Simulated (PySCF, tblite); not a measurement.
# C7H4BrF3: changes of charge, part 2 of 2

tblite 0.8.0 and PySCF 2.14.0. Atoms count from 0. The steps go on from the part before.

## (12) Single point (C₇H₄BrF₃): wB97X-D3(BJ)/ma-def2-SVP in dimethylsulfoxide

Geometry: PBE0-D3(BJ)/def2-SVP.

What the job is given:

```
{"job": {"kind": "sp", "xc": "wB97X", "basis": "ma-def2-SVP", "d3": "d3bj", "grid": 2, "solvent": "dimethylsulfoxide"}, "charge": 0, "multiplicity": 1}
F     -2.734551     0.108349     1.107152
C     -2.146496    -0.419402     0.033308
F     -2.759266     0.072370    -1.044599
F     -2.387279    -1.734325     0.059166
C     -0.661943    -0.137807     0.010597
C      0.229727    -1.212450     0.006047
C      1.604985    -1.002308    -0.018703
C      2.104568     0.296684    -0.038554
C      1.230837     1.380612    -0.034052
C     -0.146757     1.166754    -0.010187
Br    -1.262741     2.686170    -0.006909
H     -0.171793    -2.226171     0.021961
H      2.284447    -1.856706    -0.022384
H      3.181971     0.475564    -0.058039
H      1.611330     2.403067    -0.049480
```

Log:

```text
final grid: 147832 points
cycle   1  E = -3142.2009804624  dE = -7.621e-04  |g| = 1.506e-02  |ddm| = 1.135e+00
cycle   2  E = -3142.2010575550  dE = -7.709e-05  |g| = 1.047e-02  |ddm| = 3.855e-01
cycle   3  E = -3142.2010873408  dE = -2.979e-05  |g| = 3.485e-03  |ddm| = 5.769e-02
cycle   4  E = -3142.2010933399  dE = -5.999e-06  |g| = 1.056e-03  |ddm| = 7.843e-02
cycle   5  E = -3142.2010937628  dE = -4.229e-07  |g| = 3.154e-04  |ddm| = 1.351e-02
cycle   6  E = -3142.2010938062  dE = -4.339e-08  |g| = 1.108e-04  |ddm| = 2.437e-03
cycle   7  E = -3142.2010938142  dE = -8.056e-09  |g| = 4.890e-05  |ddm| = 1.312e-03
converged SCF energy = -3142.2010938142
```

It took 23 s on 1 thread of Arm Neoverse V1, shared host; peak memory 1.5 GiB.

## (13) Single point (C₇H₄BrF₃+ (doublet), FC(F)(F)[C]1C=CC=CC1=[Br+]): wB97X-D3(BJ)/ma-def2-SVP in dimethylsulfoxide

Geometry: PBE0-D3(BJ)/def2-SVP.

What the job is given:

```
{"job": {"kind": "sp", "xc": "wB97X", "basis": "ma-def2-SVP", "d3": "d3bj", "grid": 2, "solvent": "dimethylsulfoxide"}, "charge": 1, "multiplicity": 2}
F     -2.655767    -0.235350     1.260820
C     -2.146009    -0.591759     0.089276
F     -2.812683     0.029697    -0.874874
F     -2.295062    -1.895202    -0.061925
C     -0.669459    -0.214962     0.024636
C      0.278606    -1.187907    -0.183993
C      1.656035    -0.855267    -0.254745
C      2.091907     0.476796    -0.115370
C      1.163839     1.470362     0.093554
C     -0.225254     1.139287     0.164815
Br    -1.393095     2.510562     0.441367
H     -0.034756    -2.227831    -0.296333
H      2.386259    -1.652153    -0.420461
H      3.155387     0.717814    -0.171814
H      1.464602     2.514192     0.207941
```

Log:

```text
final grid: 147832 points
cycle   1  E = -3141.9345029018  dE = -1.438e-03  |g| = 1.690e-02  |ddm| = 9.321e-01
cycle   2  E = -3141.9346794105  dE = -1.765e-04  |g| = 1.231e-02  |ddm| = 2.675e-01
cycle   3  E = -3141.9347687658  dE = -8.936e-05  |g| = 4.070e-03  |ddm| = 6.545e-02
cycle   4  E = -3141.9348101720  dE = -4.141e-05  |g| = 2.497e-03  |ddm| = 4.998e-02
cycle   5  E = -3141.9348302897  dE = -2.012e-05  |g| = 1.642e-03  |ddm| = 2.355e-02
cycle   6  E = -3141.9348507121  dE = -2.042e-05  |g| = 1.208e-03  |ddm| = 1.996e-02
cycle   7  E = -3141.9348640574  dE = -1.335e-05  |g| = 5.020e-04  |ddm| = 2.222e-02
cycle   8  E = -3141.9348660187  dE = -1.961e-06  |g| = 3.266e-04  |ddm| = 6.352e-03
cycle   9  E = -3141.9348667766  dE = -7.579e-07  |g| = 2.317e-04  |ddm| = 2.668e-03
cycle  10  E = -3141.9348671734  dE = -3.968e-07  |g| = 1.702e-04  |ddm| = 1.726e-03
cycle  11  E = -3141.9348674403  dE = -2.669e-07  |g| = 1.121e-04  |ddm| = 1.677e-03
cycle  12  E = -3141.9348675873  dE = -1.470e-07  |g| = 6.960e-05  |ddm| = 1.553e-03
cycle  13  E = -3141.9348676320  dE = -4.477e-08  |g| = 4.495e-05  |ddm| = 8.532e-04
cycle  14  E = -3141.9348676518  dE = -1.976e-08  |g| = 2.579e-05  |ddm| = 5.608e-04
cycle  15  E = -3141.9348676576  dE = -5.748e-09  |g| = 1.372e-05  |ddm| = 3.528e-04
converged SCF energy = -3141.9348676576
```

Wall time 66 s (1 thread of Arm Neoverse V1, shared host); peak memory 1.4 GiB.

## (14) Changes of charge: wB97X-D3(BJ)/ma-def2-SVP

This step combines the energies above: geometries from PBE0-D3(BJ)/def2-SVP, zero-point and thermal terms from GFN2-xTB.

What the job is given:

```
{"job": {"kind": "rx", "dirs": [1], "geom": {"xc": "PBE0", "basis": "def2-SVP", "d3": "d3bj", "grid": 1}, "level": {"xc": "wB97X", "basis": "ma-def2-SVP", "d3": "d3bj", "solvents": ["dimethylsulfoxide"]}}, "charge": 0, "multiplicity": 1}
F     -2.734551     0.108349     1.107152
C     -2.146496    -0.419402     0.033308
F     -2.759266     0.072370    -1.044599
F     -2.387279    -1.734325     0.059166
C     -0.661943    -0.137807     0.010597
C      0.229727    -1.212450     0.006047
C      1.604985    -1.002308    -0.018703
C      2.104568     0.296684    -0.038554
C      1.230837     1.380612    -0.034052
C     -0.146757     1.166754    -0.010187
Br    -1.262741     2.686170    -0.006909
H     -0.171793    -2.226171     0.021961
H      2.284447    -1.856706    -0.022384
H      3.181971     0.475564    -0.058039
H      1.611330     2.403067    -0.049480
```

Output (the driver's rows laid out field by field):

```text
ionisation and electron attachment, wB97X-D3(BJ)/ma-def2-SVP // PBE0-D3(BJ)/def2-SVP

row 1
  change                  oxidation
  charge                  1
  multiplicity            2
  vertical_ev             9.5838
  vertical_s2             0.773
  formula                 C7H4BrF3
  smiles                  FC(F)(F)[C]1C=CC=CC1=[Br+]
  kept                    yes
  pieces                  1
  point_group             Cs
  adiabatic_electronic_ev 9.3958
  adiabatic_ev            9.3167
  free_energy_ev          9.2861
  s2                      0.775
  bonds_moved             9 10 1.885 1.822; 8 9 1.394 1.43; 4 9 1.403 1.432; 5 6 1.391 1.419
  spin_on                 6 C 0.365; 10 Br 0.294; 9 C 0.234; 8 C 0.142
  charge_moved            10 Br 0.349; 6 C 0.152
  vertical_back_ev        9.215
  relaxation_parent_ev    0.1808
  relaxation_ion_ev       0.188
  reorganisation_ev       0.3688
  solution                solvent dimethylsulfoxide, absolute_potential_v 7.1347, solvation_parent_kj -16.89, solvation_ion_kj -224.47
```

It took 18 min on 1 thread of Arm Neoverse V1, shared host; peak memory 1.4 GiB.

Energy taken up on oxidation, or given off on reduction (eV; adiabatic with zero-point energy):

| change | product | vertical | adiabatic | free energy | reorganisation | ⟨S²⟩ |
| --- | --- | --- | --- | --- | --- | --- |
| oxidation (multiplicity 2) | FC(F)(F)[C]1C=CC=CC1=[Br+] | 9.58 | 9.32 | 9.29 | 0.37 | 0.78 |

On oxidation to multiplicity 2 charge changes most on Br10 (+0.35 e), C6 (+0.15 e); the spin sits on C6 (0.36), Br10 (0.29), C9 (0.23); the bond C9–Br10 goes from 1.885 to 1.822 Å; the absolute potential is 7.13 V in dimethylsulfoxide.

## (15) Results

What follows sums up all 2 parts.

| quantity | value |
| --- | --- |
| strongest single infrared mode (GFN2-xTB) | 1047 cm⁻¹, 274 km/mol |
| zero-point energy (GFN2-xTB) | 57.1 kcal/mol |
| point group | Cs |
| rotational constants (main isotopes) | 0.94, 0.83, 0.48 GHz |
| ionisation energy (wB97X-D3(BJ)/ma-def2-SVP) | vertical 9.58 eV, adiabatic 9.32 eV |

What this shows: All 39 modes are real, so the xTB geometry is a minimum. The strongest single mode, at 1047 cm⁻¹, moves mainly C1. Unscaled tight-binding wavenumbers are off by several per cent, some by more. Its intensities can rank the bands wrongly. Over 8 steps the energy fell by 0.043 eV; of the close pairs, C6–H12 changed most, 1.078 to 1.092 Å (PBE0/def2-SVP). Steps that list no spin-orbit terms leave them out, which matters at and beside the heavy atoms. At wB97X-D3(BJ)/ma-def2-SVP, relaxation with the zero-point term after oxidation moves the energy taken up from 9.58 eV (vertical) to 9.32 eV (adiabatic, with zero-point energy).
